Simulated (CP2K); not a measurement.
# SiCNF2 (SMILES N#C[Si](F)F) at GFN2-xTB

Aim: the vertical ionisation energy of SiCNF2 at GFN2-xTB, from 2 runs. 

Program for the calculation: CP2K 2026.2.

8 further runs of the same task are left out: 3 that didn't finish, 5 set aside as unsound or not needed.

### 1 The structure to begin with

SiCNF2: 5 atoms, total charge 0, spin state doublet. SMILES: `N#C[Si](F)F`. Geometry: relaxed at PBE0-D4/def2-TZVP.

Bond lengths: N1–C2 1.152 Å, C2–Si3 1.842 Å, Si3–F4 1.580 Å, Si3–F5 1.580 Å. Angles: N1–C2–Si3 172.4°, C2–Si3–F4 107.6°, C2–Si3–F5 107.6°, F4–Si3–F5 108.8°.

### 2 The energy at GFN2-xTB

qs.inp reads:

```
&FORCE_EVAL
   METHOD QUICKSTEP
   &DFT
      CHARGE 0
      MULTIPLICITY 2
      UKS T
      ! Quickstep
      &QS
         METHOD XTB
         EPS_DEFAULT 1.0E-10
         &XTB
            GFN_TYPE TBLITE
            &TBLITE
               METHOD GFN2
            &END TBLITE
            CHECK_ATOMIC_CHARGES F
         &END XTB
      &END QS
      ! no periodic images
      &POISSON
         PERIODIC NONE
         POISSON_SOLVER ANALYTIC
      &END POISSON
      ! SCF settings
      &SCF
         SCF_GUESS ATOMIC
         EPS_SCF 1.0E-07
         MAX_SCF 150
         ADDED_MOS 8
         &DIAGONALIZATION
            ALGORITHM STANDARD
         &END DIAGONALIZATION
         &MIXING
            METHOD DIRECT_P_MIXING
            ALPHA 0.4
         &END MIXING
         &SMEAR ON
            METHOD FERMI_DIRAC
            ELECTRONIC_TEMPERATURE [K] 300
            FIXED_MAGNETIC_MOMENT 1.0
         &END SMEAR
      &END SCF
      ! extra output
      &PRINT
         &MOMENTS
            PERIODIC F
            REFERENCE COM
            MAX_MOMENT 1
         &END MOMENTS
         &MO ON
            ENERGIES T
            OCCUPATION_NUMBERS T
            NDIGITS 6
            &EACH
               QS_SCF 0
            &END EACH
            ADD_LAST NUMERIC
         &END MO
         &HIRSHFELD OFF
         &END HIRSHFELD
      &END PRINT
   &END DFT
   &SUBSYS
      &CELL
         ABC [angstrom] 19.1 18.9 18.1
         PERIODIC NONE
      &END CELL
      &COORD
         N      1.426100    -1.103800     1.364300
         C      0.743000    -0.566400     0.607500
         Si    -0.192800     0.214100    -0.773500
         F     -1.655600    -0.382400    -0.757500
         F     -0.270900     1.764900    -0.482300
      &END COORD
      &TOPOLOGY
         &CENTER_COORDINATES
         &END CENTER_COORDINATES
      &END TOPOLOGY
   &END SUBSYS
&END FORCE_EVAL
&GLOBAL
   PROJECT_NAME qs
   RUN_TYPE ENERGY
   PRINT_LEVEL MEDIUM
&END GLOBAL
```

Started as:

```bash
OMP_NUM_THREADS=1 cp2k.psmp -i qs.inp -o qs.out
```

The program printed:

```text
CP2K| version string:                                       CP2K version 2026.2
[...]
 GLOBAL| Method name                                                        CP2K
[...]
 GLOBAL| Run type                                                         ENERGY
[...]
                             - Atoms:                                          5
[...]
                             - Spherical basis functions:                     25
[...]
 Number of electrons:                                                         14
[...]
  *** SCF run converged in    25 steps ***
[...]
  Fermi energy:                                                -0.34794829950559
[...]
 TB_DIPOLE| Moment [Debye]          0.45017334      -0.06067825      -1.79213165
 TB_DIPOLE| Derivative [a.u.]       0.00000000       0.00000000       0.00000000
[...]
 ENERGY| Total FORCE_EVAL ( QS ) energy [hartree]            -16.254773581315131
[...]
```

Wall time 0.27 s (1 thread of Arm Neoverse V2, shared host).

### 3 The singlet cation

run.inp reads:

```
&FORCE_EVAL
 METHOD QS
 &DFT
  CHARGE 1
  &QS
   METHOD XTB
   EPS_DEFAULT 1.0E-10
   &XTB
    GFN_TYPE TBLITE
    &TBLITE
     METHOD GFN2
    &END
    CHECK_ATOMIC_CHARGES F
   &END
  &END
  ! cluster boundary conditions
  &POISSON
   PERIODIC NONE
   POISSON_SOLVER ANALYTIC
  &END
  ! SCF settings
  &SCF
   SCF_GUESS ATOMIC
   EPS_SCF 1.0E-07
   MAX_SCF 150
   ADDED_MOS 8
   &DIAGONALIZATION
    ALGORITHM STANDARD
   &END
   &MIXING
    METHOD DIRECT_P_MIXING
    ALPHA 0.4
   &END
   &SMEAR ON
    METHOD FERMI_DIRAC
    ELECTRONIC_TEMPERATURE [K] 300
   &END
  &END
  &PRINT
   &MOMENTS
    PERIODIC F
    REFERENCE COM
    MAX_MOMENT 1
   &END
   &MO ON
    ENERGIES T
    OCCUPATION_NUMBERS T
    NDIGITS 6
    &EACH
     QS_SCF 0
    &END
    ADD_LAST NUMERIC
   &END
   &HIRSHFELD OFF
   &END
  &END
 &END
 ! atoms, cell and kinds
 &SUBSYS
  ! vacuum box
  &CELL
   ABC 19.1 18.9 18.1
   PERIODIC NONE
  &END
  &COORD
   N      1.426100    -1.103800     1.364300
   C      0.743000    -0.566400     0.607500
   Si    -0.192800     0.214100    -0.773500
   F     -1.655600    -0.382400    -0.757500
   F     -0.270900     1.764900    -0.482300
  &END
  &TOPOLOGY
   &CENTER_COORDINATES
   &END
  &END
 &END
&END

&GLOBAL
 PROJECT run
 RUN_TYPE ENERGY
 PRINT_LEVEL MEDIUM
&END
```

Started as:

```bash
OMP_NUM_THREADS=1 cp2k.psmp -i run.inp -o run.out
```

The program printed:

```text
CP2K| version string:                                       CP2K version 2026.2
[...]
 GLOBAL| Method name                                                        CP2K
[...]
 GLOBAL| Run type                                                         ENERGY
[...]
                             - Atoms:                                          5
[...]
                             - Spherical basis functions:                     25
[...]
 Number of electrons:                                                         26
[...]
  *** SCF run converged in    25 steps ***
[...]
  Fermi energy:                                                -0.67217672347410
[...]
 TB_DIPOLE| Moment [Debye]          1.33988306      -0.75684382      -0.83640484
 TB_DIPOLE| Derivative [a.u.]       0.00000000       0.00000000       0.00000000
[...]
 ENERGY| Total FORCE_EVAL ( QS ) energy [hartree]            -15.751977857842121
[...]
```

Wall time 0.22 s (1 thread of Arm Neoverse V2, shared host).

### 4 Outcome

Level: GFN2-xTB.

| quantity | value |
| --- | --- |
| doublet SiCNF2: total energy | -16.25477 Eh |
| doublet SiCNF2: dipole moment (from atomic charges alone) | 1.85 D |
| doublet SiCNF2: HOMO energy (highest over α and β) | -9.98 eV |
| doublet SiCNF2: LUMO energy (lowest over α and β) | -9.50 eV |
| doublet SiCNF2: dispersion energy | -7.10 kJ/mol |
| singlet cation: total energy | -15.75198 Eh |
| singlet cation: HOMO energy | -19.23 eV |
| singlet cation: LUMO energy | -17.40 eV |
| singlet cation: HOMO–LUMO gap | 1.83 eV |
| singlet cation: dispersion energy | -6.24 kJ/mol |
| vertical ionisation energy (to the singlet cation) | 13.682 eV |

In words: The vertical ionisation energy comes to 13.68 eV (1320 kJ/mol). Only the singlet of the ionised species was computed; a triplet could lie lower. No empirical shift is applied, and without it xTB methods put this difference several eV too high. The dipole (doublet SiCNF2) comes from point charges on the atoms alone, without atomic dipoles, so it is partial.
